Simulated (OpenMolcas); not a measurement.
# Fe³⁺ among point charges: CASSCF and CASPT2 levels and susceptibility

How does a field of 2 point charges split the states of Fe³⁺, and what χT follows?

Method: state-averaged CASSCF and CASPT2, spin-orbit coupling by RASSI with atomic mean-field integrals. Code: OpenMolcas 26.06.

## Step 1: The system

| Property | Result |
| --- | --- |
| Species | Fe³⁺ (iron, Z = 26, 23 electrons) |
| Basis | ANO-RCC-VDZP [5s4p2d1f], 34 functions |
| Scalar Hamiltonian | DKH2, point nucleus |
| Inactive shells | 1s 2s 2p 3s 3p |
| Active space | 5 electrons in 5 orbitals (3d) |
| Some configurations of this space | 3d⁵ |
| Orbitals | optimised for each spin and parity, averaged over all roots |

The outer shells:

3d5
```
3d [↑ ][↑ ][↑ ][↑ ][↑ ]
```

The ion sits among 2 point charges of -2.5 e arranged as a linear pair (D∞h), 2.05 Å from the ion.

The work runs as a chain of OpenMolcas steps in one folder; each step below is one input file. Labels, J, g values, rates, χT and fits are worked out afterwards by a script from the matrices that RASSI stores. The input lists half of the charges; inversion (Group=XYZ) makes the rest.

## Step 2: GATEWAY and SEWARD: basis and integrals

Input file a.inp:

```
&GATEWAY
Coord
1

Fe 0.0 0.0 0.0
Basis=ANO-RCC-VDZP
Group=XYZ
NoMove
AngMom=0.0 0.0 0.0
AMFI
XField
1 Angstrom 0
0.000000 0.000000 2.050000 -2.500000
&SEWARD
```

Launch:

```
$ OMP_NUM_THREADS=1 MOLCAS_MEM=1689 MOLCAS_PROJECT=a pymolcas a.inp > a.log
```

Output:

```text
Basis set label: FE.ANO-RCC...5S4P2D1F.

      Electronic valence basis set:
      ------------------
      Associated Effective Charge  26.000000 au
      Associated Actual Charge     26.000000 au
      Nuclear Model: Point charge

      Shell  nPrim  nBasis  Cartesian Spherical Contaminant
         s      21       5        X
         p      15       4        X
         d      10       2                 X
         f       6       1                 X
                  Relativistic Douglas-Kroll-Hess integrals:
                    - DKH order of Hamiltonian: 2
                    - DKH order of Properties : 0
                  Atomic mean-field integrals
```

## Step 3: Reference wave functions, sextets of even parity, 1 root

Input file a.inp:

```
&RASSCF
FileOrb=start.orb
Symmetry=1
Spin=6
nActEl=5 0 0
Inactive=3 6
Ras2=5 0
CIRoot=1 1 1
SDav=1
CIMx=300
Iter=120 100
PrWF=0.3
OrbListing=Nothing
MaxOrb=0
>>> COPY $Project.JobIph JOB001
```

Launch:

```
$ OMP_NUM_THREADS=1 MOLCAS_MEM=1689 MOLCAS_PROJECT=a pymolcas a.inp > a.log
```

start.orb holds the contracted functions of the basis, ordered by shell, or the orbitals of the step before.

Output, cut to the lines that bear on the results:

```text
[...]
      Number of active orbitals                  5
[...]
      Spin quantum number                      2.5
[...]
      Active orbitals                            5   0
[...]
      Number of CSFs                             1
      Number of root(s) required                 1
[...]
      Convergence after 10 iterations
[...]
      Natural orbitals and occupation numbers for root  1
      sym 1:   1.000000   1.000000   1.000000   1.000000   1.000000
::    RASSCF root number  1 Total energy:  -1273.35961142
```

## Step 4: CASSCF: quartets of even parity, 24 roots

Input file a.inp:

```
&RASSCF
FileOrb=start.orb
Symmetry=1
Spin=4
nActEl=5 0 0
Inactive=3 6
Ras2=5 0
CIRoot=24 24 1
SDav=24
CIMx=300
Iter=120 100
PrWF=0.3
OrbListing=Nothing
MaxOrb=0
>>> COPY $Project.JobIph JOB002
```

Output, cut to the lines that bear on the results:

```text
[...]
      Number of active orbitals                  5
[...]
      Spin quantum number                      1.5
[...]
      Active orbitals                            5   0
[...]
      Number of CSFs                            24
      Number of root(s) required                24
[...]
      Convergence after  7 iterations
[...]
      Natural orbitals and occupation numbers for root  1
      sym 1:   1.000000   1.000000   0.434829   1.000000   1.565171
      Natural orbitals and occupation numbers for root  2
      sym 1:   1.565171   1.000000   0.434829   1.000000   1.000000
      Natural orbitals and occupation numbers for root  3
      sym 1:   1.290057   0.709943   1.000000   0.709943   1.290057
::    RASSCF root number  1 Total energy:  -1273.20469855
::    RASSCF root number  2 Total energy:  -1273.20469855
::    RASSCF root number  3 Total energy:  -1273.20354968
[...]
::    RASSCF root number 21 Total energy:  -1273.06395410
::    RASSCF root number 22 Total energy:  -1273.06395410
::    RASSCF root number 23 Total energy:  -1273.04724747
::    RASSCF root number 24 Total energy:  -1273.04724747
```

## Step 5: Reference wave functions, doublets of even parity, 75 roots

Input file a.inp:

```
&RASSCF
FileOrb=start.orb
Symmetry=1
Spin=2
nActEl=5 0 0
Inactive=3 6
Ras2=5 0
CIRoot=75 75 1
SDav=75
CIMx=300
Iter=120 100
PrWF=0.3
OrbListing=Nothing
MaxOrb=0
>>> COPY $Project.JobIph JOB003
```

Output, cut to the lines that bear on the results:

```text
[...]
      Number of active orbitals                  5
[...]
      Spin quantum number                      0.5
[...]
      Active orbitals                            5   0
[...]
      Number of CSFs                            75
      Number of root(s) required                75
[...]
      Convergence after  7 iterations
[...]
      Natural orbitals and occupation numbers for root  1
      sym 1:   1.207080   1.207080   0.862198   0.862198   0.861446
      Natural orbitals and occupation numbers for root  2
      sym 1:   0.648238   1.175881   1.175881   1.000000   1.000000
      Natural orbitals and occupation numbers for root  3
      sym 1:   0.648238   1.175881   1.175881   1.000000   1.000000
::    RASSCF root number  1 Total energy:  -1273.12703717
::    RASSCF root number  2 Total energy:  -1273.12693695
::    RASSCF root number  3 Total energy:  -1273.12693695
[...]
::    RASSCF root number 27 Total energy:  -1273.08896697
::    RASSCF root number 28 Total energy:  -1273.08893825
::    RASSCF root number 29 Total energy:  -1273.08893825
::    RASSCF root number 30 Total energy:  -1273.07729119
```

## Step 6: RASSI: spin-orbit coupling between the states

Input file a.inp:

```
&RASSI
NrOfJobIphs=3 1 24 75
1
1 2 3 4 5 6 7 8 9 10 11 12 13 14 15 16 17 18 19 20 21 22 23 24
1 2 3 4 5 6 7 8 9 10 11 12 13 14 15 16 17 18 19 20 21 22 23 24 25 26 27
28 29 30 31 32 33 34 35 36 37 38 39 40 41 42 43 44 45 46 47 48 49 50 51
52 53 54 55 56 57 58 59 60 61 62 63 64 65 66 67 68 69 70 71 72 73 74 75
IphNames
JOB001
JOB002
JOB003
EJob
SpinOrbit
DIPRint=1.0
SOCoupling=1000.0
Subsets=2
Property=9
'ANGMOM' 1 'ANGMOM' 2 'ANGMOM' 3 'MLTPL  1' 1 'MLTPL  1' 2 'MLTPL  1' 3
'AMFI' 1 'AMFI' 2 'AMFI' 3
SOProperty=3
'ANGMOM' 1 'ANGMOM' 2 'ANGMOM' 3
```

Output, cut to the lines that bear on the results:

```text
SPIN-FREE ENERGIES:
  (Shifted by EMIN (a.u.) =      -1273.3596114182)
 SF State       Relative EMIN(au)   Rel lowest level(eV)    D:o, cm**(-1)      L_eff
     1             0.0000000000        0.0000000000              0.0000         0.0
     2             0.1549128707        4.2153939604          33999.4452         3.8
     3             0.1549128707        4.2153939604          33999.4452         3.8
     4             0.1560617343        4.2466561294          34251.5916         3.9
     5             0.1560617343        4.2466561294          34251.5916         3.9
     6             0.1661140244        4.5201928775          36457.8143         3.9
     7             0.1661140244        4.5201928775          36457.8143         3.9
     8             0.1668374174        4.5398774048          36616.5807         4.0
     9             0.1668374174        4.5398774048          36616.5807         4.0
    10             0.1708827375        4.6499561740          37504.4258         1.6
[...]
Eigenvalues of complex Hamiltonian:
   -----------------------------------
  (Shifted by EMIN (a.u.) =      -1273.3596114182)
 SO State       Relative EMIN(au)   Rel lowest level(eV)    D:o, cm**(-1)     J-value
     1            -0.0001350798        0.0000000000              0.0000         1.2
     2            -0.0001350798        0.0000000000              0.0000         1.2
     3            -0.0001314970        0.0000974930              0.7863         2.1
     4            -0.0001314970        0.0000974930              0.7863         2.1
     5            -0.0001297089        0.0001461493              1.1788         2.5
     6            -0.0001297089        0.0001461493              1.1788         2.5
     7             0.1533660911        4.1769796505          33689.6129         3.0
     8             0.1533660911        4.1769796505          33689.6129         3.0
     9             0.1539688858        4.1933825305          33821.9110         3.0
    10             0.1539688858        4.1933825305          33821.9110         3.0
    11             0.1547851012        4.2155928842          34001.0496         3.0
[...]
```

These steps took 26 s in all on 1 thread, shared host.

States without spin-orbit coupling:

```
 state  degeneracy  E (cm-1)  free-ion L (%)
6Sigma           1         0         S (100)
4Delta           2     33999          G (80)
  4Phi           2     34252          G (91)
   4Pi           2     36458          G (93)
4Gamma           2     36617         G (100)
   4Pi           2     37504          P (55)
4Sigma           1     37514         G (100)
4Sigma           1     42408         P (100)
4Delta           2     43651          D (77)
4Sigma           1     45481         D (100)
   4Pi           2     50033          D (49)
2Sigma           1     51044          I (94)
2Gamma           2     51066          I (83)
   2Pi           2     51145          I (95)
  2Phi           2     51387          I (91)
2Delta           2     51396          I (95)
    2H           2     51717          I (92)
    2I           2     52822         I (100)
2Delta           2     56653          D (52)
   2Pi           2     56910          F (51)
  2Phi           2     57158          F (89)
2Sigma           1     57274          F (78)
2Sigma           1     58757          D (90)
   2Pi           2     58794          H (38)
```

With spin-orbit coupling:

| E (cm-1) | Degeneracy | 2S+1 | g |
| --- | --- | --- | --- |
| 0.0 | 2 | 6 | 0.00 0.00 10.01 |
| 0.8 | 2 | 6 | 0.00 0.00 6.01 |
| 1.2 | 2 | 6 | 2.00 6.01 6.01 |
| 33690 | 2 | 4 | 0.00 0.00 9.85 |
| 33822 | 2 | 4 | 0.00 0.00 5.76 |
| 34001 | 2 | 4 | 0.00 0.00 1.72 |
| 34119 | 2 | 4 | 0.00 0.00 12.00 |
| 34241 | 2 | 4 | 0.00 0.00 8.15 |
| 34248 | 2 | 4 | 0.00 0.00 2.00 |
| 34348 | 2 | 4 | 0.00 0.00 4.25 |
| 34437 | 2 | 4 | 0.00 0.00 0.29 |
| 36235 | 2 | 4 | 0.00 0.00 8.00 |
| 36392 | 2 | 4 | 0.00 0.00 4.00 |
| 36511 | 2 | 4 | 0.05 1.13 1.13 |
| 36604 | 2 | 4 | 0.00 0.00 2.00 |
| 36619 | 2 | 4 | 0.00 0.00 14.00 |
| 36622 | 2 | 4 | 0.79 0.79 3.95 |
| 36629 | 2 | 4 | 0.00 0.00 6.01 |
| 36633 | 2 | 4 | 0.00 0.00 10.01 |
| 37014 | 2 | 4 | 0.00 0.00 7.98 |
| 37304 | 2 | 4 | 0.00 0.00 4.01 |
| 37506 | 2 | 4 | 1.95 3.42 3.42 |
| 37521 | 2 | 4 | 0.00 0.00 5.97 |
| 37658 | 2 | 4 | 0.01 0.01 0.05 |

The table of states holds 24 of 58 computed; the rest, higher up, is left out. Principal g values are given for doublets only; a zero marks a field direction without first-order Zeeman splitting.

Powder χT (cm³ K/mol): 4.35 at 2 K, 4.38 at 5 K, 4.38 at 10 K, 4.39 at 20 K, 4.39 at 50 K, 4.39 at 100 K, 4.39 at 150 K, 4.39 at 200 K, 4.39 at 250 K, 4.39 at 300 K.

Orbitals of the lowest block (energies include the constant potential of the surroundings):

```
shell     space  energy (hartree)  mean occupation  ⟨r²⟩ (bohr²)
   1s  inactive         -263.7365            2.000       0.00455
   2s  inactive          -32.5226            2.000        0.0831
   2p  inactive          -27.5909            6.000        0.0677
   3s  inactive           -4.3202            2.000         0.753
   3p  inactive           -2.8201            6.000         0.848
   3d      RAS2                              5.000          1.21
```

[end of part 1 of 2]
